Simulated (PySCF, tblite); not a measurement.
**C₂H₈BFGe: geometry, infrared bands, NMR shifts and spin-spin couplings**

What infrared bands, NMR shifts and spin-spin couplings should C₂H₈BFGe (`CC[B](F)[GeH3]`) show?

Programs: tblite 0.8.0 and PySCF 2.14.0, with density-fitted response routines of our own. Each step states its level of theory. These are calculated values for one molecule in the gas phase, unless marked as measured. Atoms count from 0, in the outputs and in this text.

## 1. The starting structure

13 atoms, charge 0, multiplicity 1; geometry from: force field or distance geometry start.

Bonds of the start (Å): C0–C1 1.53, C1–B2 1.59, B2–F3 1.43, B2–Ge4 2.03, C0–H5 1.11, C0–H6 1.12, C0–H7 1.11, C1–H8 1.12, C1–H9 1.10, Ge4–H10 1.56, Ge4–H11 1.55, Ge4–H12 1.55.

## 2. Optimising the geometry with GFN2-xTB

The job: settings as JSON, then the geometry in Å.

```
{"job": {"kind": "relax", "xc": "GFN2-xTB", "basis": "xTB"}, "charge": 0, "multiplicity": 1}
C      1.577400     0.647200     0.293600
C      0.985300    -0.518200    -0.500200
B     -0.410400    -0.986100     0.099800
F     -0.577400    -2.308100     0.621800
Ge    -2.019500     0.248800     0.019600
H      1.693400     0.376900     1.361500
H      0.906500     1.541300     0.213700
H      2.568200     0.923200    -0.118800
H      1.701500    -1.381500    -0.439300
H      0.857500    -0.233700    -1.550100
H     -2.296300     0.629600    -1.466500
H     -1.728700     1.529700     0.833400
H     -3.261800    -0.468500     0.613800
```

On the command line:

```console
$ OMP_NUM_THREADS=1 python probes_run.py task.json out
```

The driver reads the jobs from task.json and runs them one after another.

What it wrote:

```text
step      E/eV     max force
  0    -442.50950    2.912
  1    -442.72406    1.485
  2    -442.79537    1.677
  3    -442.83713    0.741
  4    -442.88439    0.304
  5    -442.89169    0.263
  6    -442.90342    0.267
  7    -442.90890    0.198
  8    -442.91352    0.156
  9    -442.91692    0.159
 10    -442.92035    0.151
 11    -442.92269    0.159
 12    -442.92398    0.098
 13    -442.92461    0.048
 14    -442.92496    0.044
 15    -442.92524    0.059
 16    -442.92556    0.058
 17    -442.92599    0.056
 18    -442.92651    0.066
 19    -442.92705    0.055
 20    -442.92754    0.057
 21    -442.92798    0.048
 22    -442.92838    0.050
 23    -442.92869    0.043
 24    -442.92892    0.037
 25    -442.92915    0.053
 26    -442.92947    0.060
 27    -442.92989    0.066
 28    -442.93033    0.055
 29    -442.93065    0.047
 30    -442.93090    0.047
 31    -442.93115    0.046
 32    -442.93142    0.049
 33    -442.93164    0.031
 34    -442.93180    0.031
 35    -442.93195    0.036
 36    -442.93212    0.052
 37    -442.93231    0.045
 38    -442.93246    0.040
 39    -442.93260    0.041
 40    -442.93281    0.061
 41    -442.93319    0.101
 42    -442.93373    0.120
 43    -442.93427    0.091
 44    -442.93475    0.055
 45    -442.93527    0.071
 46    -442.93607    0.123
 47    -442.93739    0.179
 48    -442.93900    0.169
 49    -442.94049    0.115
 50    -442.94171    0.105
 51    -442.94265    0.098
 52    -442.93798    0.502
 53    -442.94379    0.075
 54    -442.94430    0.058
 55    -442.94454    0.187
 56    -442.94536    0.059
 57    -442.94561    0.061
 58    -442.94622    0.091
 59    -442.94670    0.055
 60    -442.94765    0.087
 61    -442.94821    0.091
 62    -442.94902    0.071
 63    -442.95019    0.087
 64    -442.95151    0.089
 65    -442.95345    0.099
 66    -442.95576    0.105
 67    -442.95805    0.102
 68    -442.95987    0.096
 69    -442.96115    0.091
 70    -442.96191    0.071
 71    -442.96298    0.078
 72    -442.96374    0.097
 73    -442.96436    0.099
 74    -442.96500    0.087
 75    -442.96586    0.061
 76    -442.96662    0.062
 77    -442.96716    0.073
 78    -442.96752    0.083
 79    -442.96791    0.054
 80    -442.96894    0.064
 81    -442.97010    0.052
 82    -442.97117    0.059
 83    -442.97148    0.051
 84    -442.97171    0.042
 85    -442.97181    0.027
 86    -442.97194    0.031
 87    -442.97204    0.036
 88    -442.97217    0.028
 89    -442.97230    0.032
 90    -442.97243    0.031
 91    -442.97253    0.025
 92    -442.97263    0.022
 93    -442.97274    0.030
 94    -442.97293    0.039
 95    -442.97327    0.047
 96    -442.97379    0.051
 97    -442.97437    0.057
 98    -442.97475    0.049
 99    -442.97488    0.066
100    -442.97507    0.040
101    -442.97514    0.025
102    -442.97521    0.016
103    -442.97523    0.014
104    -442.97526    0.014
105    -442.97529    0.013
106    -442.97532    0.013
107    -442.97536    0.016
108    -442.97540    0.014
109    -442.97543    0.013
110    -442.97545    0.014
111    -442.97547    0.011
112    -442.97549    0.012
113    -442.97552    0.012
114    -442.97554    0.008
```

The steps of the relaxation: (not every step is listed)

```csv
step,energy from step 0 (eV),largest force (eV/Å)
0,0.0000,2.9123
1,-0.2146,1.4852
2,-0.2859,1.6768
3,-0.3276,0.7408
4,-0.3749,0.3045
5,-0.3822,0.2629
6,-0.3939,0.2669
7,-0.3994,0.1983
8,-0.4040,0.1560
18,-0.4170,0.0656
28,-0.4208,0.0548
38,-0.4230,0.0395
48,-0.4295,0.1693
58,-0.4367,0.0913
68,-0.4504,0.0956
78,-0.4580,0.0830
88,-0.4627,0.0282
98,-0.4652,0.0491
108,-0.4659,0.0136
109,-0.4659,0.0127
110,-0.4660,0.0139
111,-0.4660,0.0115
112,-0.4660,0.0118
113,-0.4660,0.0121
114,-0.4660,0.0082
```

Close pairs (by a distance rule), those that changed most:

```csv
bond,before (Å),after (Å),change (Å)
B2–F3,1.431,1.322,-0.109
Ge4–H10,1.559,1.496,-0.063
Ge4–H12,1.553,1.494,-0.059
Ge4–H11,1.545,1.495,-0.050
C0–H6,1.121,1.090,-0.031
C1–H8,1.123,1.095,-0.028
C0–H7,1.108,1.088,-0.020
C0–H5,1.108,1.089,-0.019
```

The next job starts from the end point, and lists it.

## 3. Vibrational analysis with GFN2-xTB

The job: settings as JSON, then the geometry in Å.

```
{"job": {"kind": "ir", "xc": "GFN2-xTB", "basis": "xTB"}, "charge": 0, "multiplicity": 1}
C      1.446063     0.767146     0.033643
C      1.105745    -0.688203    -0.284797
B     -0.419298    -1.061861    -0.150883
F     -0.749164    -2.327968    -0.339841
Ge    -1.927931     0.232938     0.250851
H      1.189678     0.998465     1.066114
H      0.882762     1.438924    -0.613303
H      2.506637     0.963298    -0.108288
H      1.702960    -1.349279     0.352257
H      1.430766    -0.917906    -1.306123
H     -2.215012     1.197739    -0.856012
H     -1.702073     1.142077     1.415810
H     -3.255519    -0.394884     0.522844
```

What it wrote:

```text
mode    cm-1     km/mol
  1      36.8      1.05
  2      58.7      0.42
  3     120.8      0.12
  4     197.1      4.23
  5     243.9     11.55
  6     271.5     18.57
  7     350.3      6.05
  8     447.8     23.16
  9     463.7     10.82
 10     472.6     51.70
 11     694.2     16.48
 12     823.4    474.65
 13     897.0    116.57
 14     901.4     74.41
 15     940.2     58.48
 16     955.6      8.32
 17    1061.1     35.16
 18    1090.4      8.43
 19    1214.1    176.87
 20    1219.0      3.81
 21    1312.3     65.41
 22    1413.4      1.25
 23    1450.9     21.33
 24    1496.0      7.53
 25    1502.5      6.56
 26    2004.7    214.53
 27    2069.4    481.57
 28    2085.3    510.76
 29    2925.0     20.09
 30    2954.0     21.32
 31    3008.6     43.26
 32    3020.3     39.67
 33    3031.3     31.18
```

Which atoms move in the most intense modes:

```csv
cm⁻¹,km/mol,atoms
823,474.6,"H12 32 %, H11 32 %, H10 31 %"
897,116.6,"H12 45 %, H11 34 %, H10 17 %"
901,74.4,"H10 47 %, H11 30 %, H12 18 %"
1214,176.9,"B2 55 %, F3 25 %"
1312,65.4,"C1 33 %, H8 23 %, H9 19 %, B2 12 %"
2005,214.5,"H10 42 %, H11 32 %, H12 25 %"
2069,481.6,"H10 52 %, H11 42 %"
2085,510.8,"H12 69 %, H11 24 %"
```

## 4. Shielding tensors: PBE0/pcSseg-1

The job, as its differences from that of step 3:

```diff
@@ -1,2 +1,2 @@
-{"job": {"kind": "ir", "xc": "GFN2-xTB", "basis": "xTB"}, "charge": 0, "multiplicity": 1}
+{"job": {"kind": "nmr", "xc": "PBE0", "basis": "pcSseg-1"}, "charge": 0, "multiplicity": 1}
 C      1.446063     0.767146     0.033643
```

Method: GIAO PBE0/pcSseg-1 NMR shielding, non-relativistic, gas phase.

What it wrote:

```text
coarse grid: 48032 points
cycle   1  E = -2281.9484602681  dE = -3.661e-01  |g| = 9.503e-01  |ddm| = 3.176e+00
cycle   2  E = -2281.9002834398  dE =  4.818e-02  |g| = 1.057e+00  |ddm| = 1.053e+00
cycle   3  E = -2282.0257379373  dE = -1.255e-01  |g| = 1.557e-01  |ddm| = 7.151e-01
cycle   4  E = -2282.0288918400  dE = -3.154e-03  |g| = 5.608e-02  |ddm| = 1.245e-01
cycle   5  E = -2282.0293261266  dE = -4.343e-04  |g| = 5.009e-03  |ddm| = 4.064e-02
cycle   6  E = -2282.0293320630  dE = -5.936e-06  |g| = 9.170e-04  |ddm| = 6.712e-03
final grid: 101248 points
cycle   7  E = -2282.0293733681  dE = -8.410e-09  |g| = 1.009e-03  |ddm| = 2.475e-03
cycle   8  E = -2282.0293732635  dE =  1.047e-07  |g| = 1.252e-03  |ddm| = 1.904e-03
cycle   9  E = -2282.0293736244  dE = -3.610e-07  |g| = 1.117e-04  |ddm| = 9.682e-04
cycle  10  E = -2282.0293736263  dE = -1.880e-09  |g| = 2.819e-05  |ddm| = 1.061e-04
cycle  11  E = -2282.0293736264  dE = -1.260e-10  |g| = 2.187e-06  |ddm| = 1.947e-05
converged SCF energy = -2282.0293736264

GIAO shielding tensors (ppm)
atom      isotropic    diamagn.    paramagn.     s11        s22        s33       span
  0 C      175.927     248.369     -72.441    168.778    175.570    183.434     14.656
  1 C      162.366     255.096     -92.730    144.182    165.883    177.033     32.850
  2 B       22.737     187.524    -164.787    -67.544     60.481     75.273    142.817
  3 F      110.844     465.674    -354.830   -122.016    -11.468    466.016    588.032
  4 Ge    1735.013    2758.348   -1023.335   1682.621   1738.177   1784.240    101.618
  5 H       30.454      31.218      -0.764     26.583     29.257     35.523      8.940
  6 H       30.479      31.396      -0.916     26.373     29.886     35.179      8.806
  7 H       30.422      29.001       1.421     25.434     28.154     37.680     12.246
  8 H       30.587      30.555       0.032     25.768     29.864     36.129     10.361
  9 H       30.695      30.625       0.070     26.008     29.805     36.271     10.263
 10 H       28.630      29.941      -1.311     22.017     23.815     40.058     18.041
 11 H       28.574      30.196      -1.622     21.628     24.419     39.674     18.047
 12 H       29.042      29.597      -0.555     22.383     23.250     41.493     19.110
```

It took 28 s on 1 thread of Arm Neoverse N1, shared host; peak memory 0.67 GiB.

Shifts follow as δ = σ(reference) − σ, with reference shieldings (ppm) from runs at the same level and on the same kind of geometry: ¹H TMS 31.72, ¹³C TMS 186.9, ¹⁹F CFCl3 170.9, ¹¹B BF3·OEt2 100.1, ⁷³Ge GeMe4 1331. The references are single molecules in the gas phase, so shifts against H2O, NH3, PH3, H3PO4 or CFCl3 are not on the usual liquid scales and can be off by tens of ppm. Atoms listed in one row are averaged.

```csv
atoms,environment,σ (ppm),δ (ppm)
C1,sp3 CH2 bonded to B,162.4,24.6
C0,methyl carbon,175.9,11.0
"H10, H11, H12",hydrogen on a germanium bonded to B,28.75,2.97
"H5, H6, H7",hydrogen on a methyl carbon,30.45,1.27
"H8, H9",hydrogen on an sp3 CH2 bonded to B,30.64,1.08
B2,"boron bonded to C, F, Ge",22.7,77.3
F3,fluorine bonded to B,110.8,60.1
Ge4,"germanium bonded to B, 3 H",1735,-404
```

Charges from the same density, by scheme (e):

```csv
atoms,Mulliken,IAO,Hirshfeld,ESP fit
C0,-0.28,-0.41,-0.12,-0.15
C1,-0.51,-0.43,-0.15,-0.14
B2,0.54,0.34,0.20,0.47
F3,-0.27,-0.29,-0.12,-0.29
Ge4,-0.15,0.26,0.20,0.06
```

Mayer bond orders: C0–C1 1.06, C1–B2 0.98, B2–F3 1.16, B2–Ge4 0.91.

## 5. Indirect couplings: B3LYP/pcSseg-1+pcJ-1

The job, as its differences from that of step 4:

```diff
@@ -1,2 +1,2 @@
-{"job": {"kind": "nmr", "xc": "PBE0", "basis": "pcSseg-1"}, "charge": 0, "multiplicity": 1}
+{"job": {"kind": "j", "xc": "B3LYP", "basis": "pcJ-1"}, "charge": 0, "multiplicity": 1}
 C      1.446063     0.767146     0.033643
```

Method: B3LYP/pcJ-1 Ge:pcSseg-1 indirect spin-spin coupling, non-relativistic, gas phase.

What it wrote:

```text
coarse grid: 48032 points
cycle   1  E = -2282.5199154003  dE = -3.993e-01  |g| = 1.038e+00  |ddm| = 2.932e+00
cycle   2  E = -2282.4379740776  dE =  8.194e-02  |g| = 1.235e+00  |ddm| = 1.220e+00
cycle   3  E = -2282.6138562183  dE = -1.759e-01  |g| = 1.955e-01  |ddm| = 8.551e-01
cycle   4  E = -2282.6186454612  dE = -4.789e-03  |g| = 6.957e-02  |ddm| = 1.541e-01
cycle   5  E = -2282.6192897327  dE = -6.443e-04  |g| = 7.585e-03  |ddm| = 5.033e-02
cycle   6  E = -2282.6193043663  dE = -1.463e-05  |g| = 1.786e-03  |ddm| = 9.513e-03
cycle   7  E = -2282.6193050205  dE = -6.541e-07  |g| = 5.743e-04  |ddm| = 1.756e-03
final grid: 101248 points
cycle   8  E = -2282.6193437267  dE = -1.877e-08  |g| = 7.426e-04  |ddm| = 1.790e-03
cycle   9  E = -2282.6193436825  dE =  4.428e-08  |g| = 9.454e-04  |ddm| = 1.239e-03
cycle  10  E = -2282.6193438181  dE = -1.356e-07  |g| = 3.577e-05  |ddm| = 6.364e-04
cycle  11  E = -2282.6193438183  dE = -2.146e-10  |g| = 1.527e-05  |ddm| = 4.346e-05
converged SCF energy = -2282.6193438183

Indirect spin-spin couplings (Hz)
  i      j    bonds     total        FC       PSO       DSO        SD
  0 C    1 C    1     33.491    33.152     0.153     0.186         -
  0 C    2 B    2      2.317     2.341    -0.095     0.088    -0.017
  0 C    3 F    3     13.235    13.766    -0.518    -0.237     0.224
  0 C    5 H    1    132.169   130.267     1.195     0.707         -
  0 C    6 H    1    131.311   129.373     1.215     0.722         -
  0 C    7 H    1    135.218   133.401     1.190     0.627         -
  0 C    8 H    2     -3.656    -3.784     0.284    -0.157         -
  0 C    9 H    2     -4.273    -4.402     0.279    -0.150         -
  0 C   11 H    4      1.013     0.923    -0.077     0.167         -
  0 C   12 H    4      2.803     3.242     0.201    -0.640         -
  1 C    2 B    1     56.771    58.368    -2.298     0.368     0.332
  1 C    3 F    2      7.737    18.062   -10.573     0.021     0.228
  1 C    5 H    2     -3.023    -3.206     0.286    -0.102         -
  1 C    6 H    2     -3.027    -3.217     0.284    -0.094         -
  1 C    7 H    2     -3.608    -3.711     0.289    -0.186         -
  1 C    8 H    1    123.012   120.690     1.450     0.873         -
  1 C    9 H    1    120.748   118.357     1.513     0.878         -
  1 C   10 H    3     -0.546    -0.385     0.045    -0.206         -
  1 C   11 H    3     -0.898    -0.768     0.018    -0.147         -
  1 C   12 H    3      4.559     4.960     0.218    -0.619         -
  2 B    3 F    1   -215.472  -133.350   -78.813     0.931    -4.240
  2 B    5 H    3      2.996     2.991    -0.317     0.326    -0.004
  2 B    6 H    3      3.636     3.673    -0.382     0.350    -0.005
  2 B    7 H    3     15.484    15.376     0.398    -0.308     0.017
  2 B    8 H    2     -4.689    -4.986    -0.029     0.185     0.142
  2 B    9 H    2     -4.442    -4.847    -0.002     0.224     0.183
  2 B   10 H    2      8.000     8.661    -0.021    -0.718     0.078
  2 B   11 H    2      9.299    10.047    -0.048    -0.765     0.064
  2 B   12 H    2      4.410     5.170     0.048    -0.840     0.032
  3 F    5 H    4     -2.311    -1.149    -0.204    -0.826    -0.131
  3 F    6 H    4     -2.633    -1.241    -0.363    -0.902    -0.128
  3 F    7 H    4      6.157     6.624     0.623    -1.120     0.030
  3 F    8 H    3      8.096     8.977    -1.208     0.006     0.320
  3 F    9 H    3      6.332     6.511    -0.627    -0.100     0.547
  3 F   10 H    3     13.197    14.612     0.337    -2.076     0.325
  3 F   11 H    3     23.496    25.528     0.289    -2.577     0.256
  3 F   12 H    3     -1.298    -0.437    -0.653    -0.238     0.029
  5 H    6 H    2    -13.019   -13.498     2.663    -2.184         -
  5 H    7 H    2    -13.302   -13.589     2.821    -2.535         -
  5 H    8 H    3      4.307     4.186     0.435    -0.314         -
  5 H    9 H    3     16.772    16.660     2.754    -2.642         -
  5 H   10 H    5     -0.595    -0.089     0.170    -0.677         -
  5 H   11 H    5      1.368     0.344    -1.200     2.225         -
  5 H   12 H    5     -1.661     0.105     0.590    -2.356         -
  6 H    7 H    2    -13.341   -13.651     2.806    -2.496         -
  6 H    8 H    3     16.893    16.771     2.750    -2.628         -
  6 H    9 H    3      3.880     3.733     0.469    -0.322         -
  6 H   10 H    5      0.857     0.226    -1.004     1.635         -
  6 H   11 H    5      0.579     0.292    -0.474     0.760         -
  6 H   12 H    5     -1.868     0.248     0.707    -2.822         -
  7 H    8 H    3      4.239     4.233     0.409    -0.402         -
  7 H    9 H    3      5.141     5.127     0.350    -0.336         -
  7 H   11 H    5      0.938     0.790     0.736    -0.588         -
  7 H   12 H    5     -0.557     0.510     0.996    -2.063         -
  8 H    9 H    2    -21.456   -21.876     2.182    -1.763         -
  8 H   10 H    4     -1.703    -0.991     1.060    -1.771         -
  8 H   11 H    4      1.465     1.666     0.528    -0.728         -
  8 H   12 H    4      0.297     1.262     0.884    -1.849         -
  9 H   10 H    4      2.462     2.622     0.300    -0.460         -
  9 H   11 H    4     -1.067    -0.452     0.972    -1.587         -
  9 H   12 H    4     -1.366    -0.257     0.940    -2.049         -
 10 H   11 H    2    -12.469    -9.978     0.929    -3.420         -
 10 H   12 H    2     -5.997    -3.295     1.015    -3.718         -
 11 H   12 H    2     -1.786     1.038     1.046    -3.871         -
```

Run time: 79 s. Hardware: 1 thread of Arm Neoverse N1, shared host; peak memory 0.93 GiB.

A choice of the couplings up to four bonds, sorted by the number of bonds, with means over like pairs; isotopes 11B, 13C, 19F, 1H:

```csv
pair,bonds,J (Hz),Fermi contact (Hz),dihedral (°)
B2–F3,1,-215.5,-133.3,–
C0–H5,1,132.9,131.0,–
C1–H8,1,121.9,119.5,–
C1–B2,1,56.8,58.4,–
C0–C1,1,33.5,33.2,–
H8–H9,2,-21.5,-21.9,–
H5–H6,2,-13.2,-13.6,–
C1–F3,2,7.7,18.1,–
B2–H10,2,7.2,8.0,–
H10–H11,2,-6.8,-4.1,–
B2–H8,2,-4.6,-4.9,–
C0–H8,2,-4.0,-4.1,–
C1–H5,2,-3.2,-3.4,–
C0–B2,2,2.3,2.3,–
C0–F3,3,13.2,13.8,-176
F3–H10,3,11.8,13.2,–
H5–H8,3,8.5,8.5,–
B2–H5,3,7.4,7.3,–
F3–H8,3,7.2,7.7,-52
C1–H10,3,1.0,1.3,–
C0–H11,4,1.3,1.4,–
```

The spin-dipole term was solved for some atoms only; pairs without it lack that part.

The response was solved for the nuclei of B, C, F, H alone, so couplings that need other nuclei can be missing.

Quadrupole couplings from the field gradients of the same density:

```csv
atom,isotope,eQq/h (MHz),η
Ge4,73Ge,27.1,0.17
B2,11B,4.276,0.58
```

Shifts (PBE0/pcSseg-1, unscaled) and these couplings together give the proton spectrum at 400 MHz below. Couplings to quadrupolar nuclei are left out.

¹H NMR δ 2.97 (d, J = 11.8 Hz, 3H), 1.27 (t, J = 8.5 Hz, 3H), 1.08 (qd, J = 8.5, 7.2 Hz, 2H). The letters are first-order; like nuclei with unlike couplings give more lines.

## 6. Summary of results

| quantity | value |
| --- | --- |
| strongest single infrared mode (GFN2-xTB) | 2085 cm⁻¹, 511 km/mol |
| zero-point energy (GFN2-xTB) | 58.2 kcal/mol |
| ¹³C shifts against TMS (PBE0/pcSseg-1) | 24.6, 11.0 ppm |
| ¹H shifts against TMS (PBE0/pcSseg-1, means over atoms taken as alike) | 2.97, 1.27, 1.08 ppm |
| ¹¹B shifts against BF3·OEt2 (PBE0/pcSseg-1) | 77.3 ppm |
| ¹⁹F shifts against CFCl3 (PBE0/pcSseg-1) | 60.1 ppm |
| ⁷³Ge shifts against GeMe4 (PBE0/pcSseg-1) | -404 ppm |
| largest coupling of the table (B3LYP/pcSseg-1+pcJ-1) | ¹J(B,F) B2–F3, -215.5 Hz |

**Reading.** The optimisation took 114 steps and gained 0.466 eV; among the close pairs (by a distance rule), B2–F3 changed most, from 1.431 to 1.322 Å. No mode is imaginary among the 33: a minimum at this level. The strongest single mode, at 2085 cm⁻¹, moves mainly H12. GFN2-xTB is a fitted tight-binding method: band positions and strengths are rough. Its intensities can rank the bands wrongly. At PBE0/pcSseg-1: The widest tensor belongs to F3: span 588 ppm, with a paramagnetic part of -355 ppm. Of the pairs tabulated at B3LYP/pcSseg-1+pcJ-1, B2–F3 couples most strongly (-215.5 Hz; Fermi contact -133.3 Hz). Couplings across rotatable bonds belong to this one conformer; where others are populated, the observed values are averages. Spin-orbit coupling is left out, which matters for shieldings and couplings at and beside the heavy atoms.
